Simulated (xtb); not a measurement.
# SiP2NH7 (SMILES N[SiH](P)P): GFN2-xTB

Aim: the vertical ionisation energy of SiP2NH7 at GFN2-xTB, from 2 runs. 

The calculation is run with xtb 6.7.1.

12 further runs of the same task are left out: 12 set aside as unsound or not needed.

## Step 1: The molecule

The species is SiP2NH7 (11 atoms), meant as a singlet with charge 0. SMILES: `N[SiH](P)P`. The shape is that of a GFN2-xTB optimisation. This is one conformer, not always the lowest.

Bond lengths: N1–Si2 1.729 Å, Si2–P3 2.252 Å, Si2–P4 2.252 Å, N1–H5 1.008 Å, N1–H6 1.008 Å, Si2–H7 1.477 Å, P3–H8 1.382 Å, P3–H9 1.382 Å, P4–H10 1.382 Å, P4–H11 1.382 Å. Some angles: N1–Si2–P3 109.6°, N1–Si2–P4 109.6°, P3–Si2–P4 111.6°, N1–Si2–H7 114.7°, P3–Si2–H7 105.6°, P4–Si2–H7 105.6°, Si2–N1–H5 119.9°, Si2–N1–H6 119.9°, Si2–P3–H8 93.7°, Si2–P3–H9 95.5°.

## Step 2: Energy and gradient at GFN2-xTB

struc.xyz reads:

```xyz
11

N     -0.78857000     1.16009000     0.12924000
Si     0.60921000     0.14278000     0.08005000
P      0.46063000    -1.42165000     1.69316000
P      0.79559000    -0.78715000    -1.96273000
H     -0.95524000     1.82012000    -0.61381000
H     -1.10667000     1.53445000     1.00976000
H      1.88962000     0.83954000     0.31752000
H     -0.04182000    -0.53704000     2.62787000
H     -0.80297000    -1.85628000     1.34066000
H     -0.49910000    -1.26961000    -2.00162000
H      0.43931000     0.37475000    -2.62008000
```

On the command line:

```console
xtb struc.xyz --grad --chrg 0 > struc.out 2> xtb.err
```

Standard output:

```text
* xtb version 6.7.1
[...]
          :  # basis functions                  41          :
[...]
          :  # electrons                        26          :
[...]
          :  Hamiltonian                  GFN2-xTB          :
[...]
          :  net charge                          0          :
          :  unpaired electrons                  0          :
[...]
   *** convergence criteria satisfied after 13 iterations ***
[...]
         ::                     SUMMARY                     ::
         :::::::::::::::::::::::::::::::::::::::::::::::::::::
         :: total energy             -13.255092368602 Eh    ::
         :: gradient norm              0.000895922096 Eh/a0 ::
         :: HOMO-LUMO gap              4.392165389404 eV    ::
         ::.................................................::
         :: SCC energy               -13.370943913666 Eh    ::
         :: -> isotropic ES            0.026595098172 Eh    ::
         :: -> anisotropic ES          0.001179349514 Eh    ::
         :: -> anisotropic XC          0.001679932768 Eh    ::
         :: -> dispersion             -0.008056958740 Eh    ::
         :: repulsion energy           0.115851545064 Eh    ::
         :: add. restraining           0.000000000000 Eh    ::
         :: total charge               0.000000000000 e     ::
         :::::::::::::::::::::::::::::::::::::::::::::::::::::
[...]
        13        2.0000           -0.3762460             -10.2382 (HOMO)
        14                         -0.2148369              -5.8460 (LUMO)
[...]
     #   Z          covCN         q      C6AA      α(0)
     1   7          2.541    -0.373    29.669     8.089
     2  14          3.589     0.493    98.434    19.066
     3  15          2.884    -0.271   173.000    23.635
     4  15          2.884    -0.271   172.981    23.633
     5   1          0.861     0.168     1.282     1.774
     6   1          0.861     0.168     1.282     1.774
     7   1          0.914    -0.059     4.314     3.249
     8   1          0.977     0.023     2.686     2.561
     9   1          0.977     0.050     2.318     2.379
    10   1          0.977     0.049     2.322     2.381
    11   1          0.977     0.023     2.688     2.562
[...]
     #   Z sym  total        # sym  WBO       # sym  WBO       # sym  WBO
 ---------------------------------------------------------------------------
     1   7      3.244 --     2      1.198     5      0.955     6      0.955
     2  14      3.858 --     1      1.198     4      0.878     3      0.878
                             7      0.843
     3  15      3.010 --     8      0.986     9      0.975     2      0.878
     4  15      3.011 --    11      0.986    10      0.975     2      0.878
     5   1      0.972 --     1      0.955
     6   1      0.972 --     1      0.955
     7   1      0.997 --     2      0.843
     8   1      0.999 --     3      0.986
     9   1      0.998 --     3      0.975
    10   1      0.998 --     4      0.975
    11   1      0.999 --     4      0.986
 ---------------------------------------------------------------------------
[...]
molecular dipole:
                 x           y           z       tot (Debye)
 q only:       -0.490       1.121       0.151
   full:       -0.897       1.346       0.153       4.130
molecular quadrupole (traceless):
[...]
          | TOTAL ENERGY              -13.255092368602 Eh   |
          | GRADIENT NORM               0.000895922096 Eh/α |
          | HOMO-LUMO GAP               4.392165389404 eV   |
           -------------------------------------------------
[...]
```

Standard error:

```text
normal termination of xtb
```

It took 0.038 s on 1 thread of Arm Neoverse N1, shared host.

## Step 3: The doublet cation

xtb.inp reads:

```
$chrg 1
$spin 1
$end
```

geom.xyz reads:

```xyz
11

N     -0.78857000     1.16009000     0.12924000
Si     0.60921000     0.14278000     0.08005000
P      0.46063000    -1.42165000     1.69316000
P      0.79559000    -0.78715000    -1.96273000
H     -0.95524000     1.82012000    -0.61381000
H     -1.10667000     1.53445000     1.00976000
H      1.88962000     0.83954000     0.31752000
H     -0.04182000    -0.53704000     2.62787000
H     -0.80297000    -1.85628000     1.34066000
H     -0.49910000    -1.26961000    -2.00162000
H      0.43931000     0.37475000    -2.62008000
```

On the command line:

```console
xtb geom.xyz --input xtb.inp --grad --gfn 2 --parallel 1 | tee geom.out
```

Standard output:

```text
* xtb version 6.7.1
[...]
          :  # basis functions                  41          :
[...]
          :  # electrons                        25          :
[...]
          :  Hamiltonian                  GFN2-xTB          :
[...]
          :  net charge                          1          :
          :  unpaired electrons                  1          :
[...]
   *** convergence criteria satisfied after 18 iterations ***
[...]
         ::                     SUMMARY                     ::
         :::::::::::::::::::::::::::::::::::::::::::::::::::::
         :: total energy             -12.788550039320 Eh    ::
         :: gradient norm              0.037833815201 Eh/a0 ::
         :: HOMO-LUMO gap              4.590354108085 eV    ::
         ::.................................................::
         :: SCC energy               -12.904401584384 Eh    ::
         :: -> isotropic ES            0.104293294676 Eh    ::
         :: -> anisotropic ES         -0.002611879691 Eh    ::
         :: -> anisotropic XC         -0.000970053375 Eh    ::
         :: -> dispersion             -0.007241088472 Eh    ::
         :: repulsion energy           0.115851545064 Eh    ::
         :: add. restraining           0.000000000000 Eh    ::
         :: total charge               1.000000000000 e     ::
         :::::::::::::::::::::::::::::::::::::::::::::::::::::
[...]
        13        1.0069           -0.5573734             -15.1669 (HOMO)
        14                         -0.3886810             -10.5765 (LUMO)
[...]
     #   Z          covCN         q      C6AA      α(0)
     1   7          2.541    -0.358    29.256     8.033
     2  14          3.589     0.495    98.399    19.063
     3  15          2.884     0.073   157.104    22.523
     4  15          2.884     0.073   157.103    22.523
     5   1          0.861     0.216     1.027     1.588
     6   1          0.861     0.216     1.027     1.588
     7   1          0.914     0.003     3.011     2.714
     8   1          0.977     0.059     2.208     2.322
     9   1          0.977     0.082     1.951     2.183
    10   1          0.977     0.082     1.956     2.186
    11   1          0.977     0.059     2.209     2.322
[...]
     #   Z sym  total        # sym  WBO       # sym  WBO       # sym  WBO
 ---------------------------------------------------------------------------
     1   7      3.294 --     2      1.313     5      0.922     6      0.922
     2  14      3.779 --     1      1.313     7      0.847     3      0.753
                             4      0.752
     3  15      3.051 --     8      0.980     9      0.961     2      0.753
                             4      0.246
     4  15      3.050 --    11      0.980    10      0.961     2      0.752
                             3      0.246
     5   1      0.953 --     1      0.922
     6   1      0.953 --     1      0.922
     7   1      0.998 --     2      0.847
     8   1      0.996 --     3      0.980
     9   1      0.993 --     3      0.961
    10   1      0.993 --     4      0.961
[...]
molecular dipole:
                 x           y           z       tot (Debye)
 q only:        0.287      -0.085       0.014
   full:       -0.084       0.021      -0.002       0.219
molecular quadrupole (traceless):
[...]
          | TOTAL ENERGY              -12.788550039320 Eh   |
          | GRADIENT NORM               0.037833815201 Eh/α |
          | HOMO-LUMO GAP               4.590354108085 eV   |
           -------------------------------------------------
[...]
```

Standard error:

```text
normal termination of xtb
```

Run time: 0.042 s. Hardware: 1 thread of Arm Neoverse N1, shared host.

## Step 4: What came out

At GFN2-xTB:

| quantity | value |
| --- | --- |
| singlet SiP2NH7: total energy | -13.25509 Eh |
| singlet SiP2NH7: dipole moment | 4.13 D |
| singlet SiP2NH7: HOMO energy | -10.24 eV |
| singlet SiP2NH7: LUMO energy | -5.85 eV |
| singlet SiP2NH7: HOMO–LUMO gap | 4.39 eV |
| singlet SiP2NH7: dispersion energy | -21.15 kJ/mol |
| singlet SiP2NH7: largest force on an atom | 0.026 eV/Å |
| singlet SiP2NH7: mean polarisability (D4 model) | 91.1 bohr³ |
| doublet cation: total energy | -12.78855 Eh |
| doublet cation: HOMO energy (partly filled) | -15.17 eV |
| doublet cation: LUMO energy | -10.58 eV |
| doublet cation: dispersion energy | -19.01 kJ/mol |
| doublet cation: largest force on an atom | 1.530 eV/Å |
| doublet cation: mean polarisability (D4 model) | 87.0 bohr³ |
| vertical ionisation energy (to the doublet cation) | 12.695 eV |

Removing an electron at fixed nuclei costs 12.70 eV (293 kcal/mol). xTB total energies overstate such differences by several eV unless an empirical shift is taken off; none is applied here. Mulliken charges (doublet cation) run from -0.36 on N1 to +0.49 on Si2.
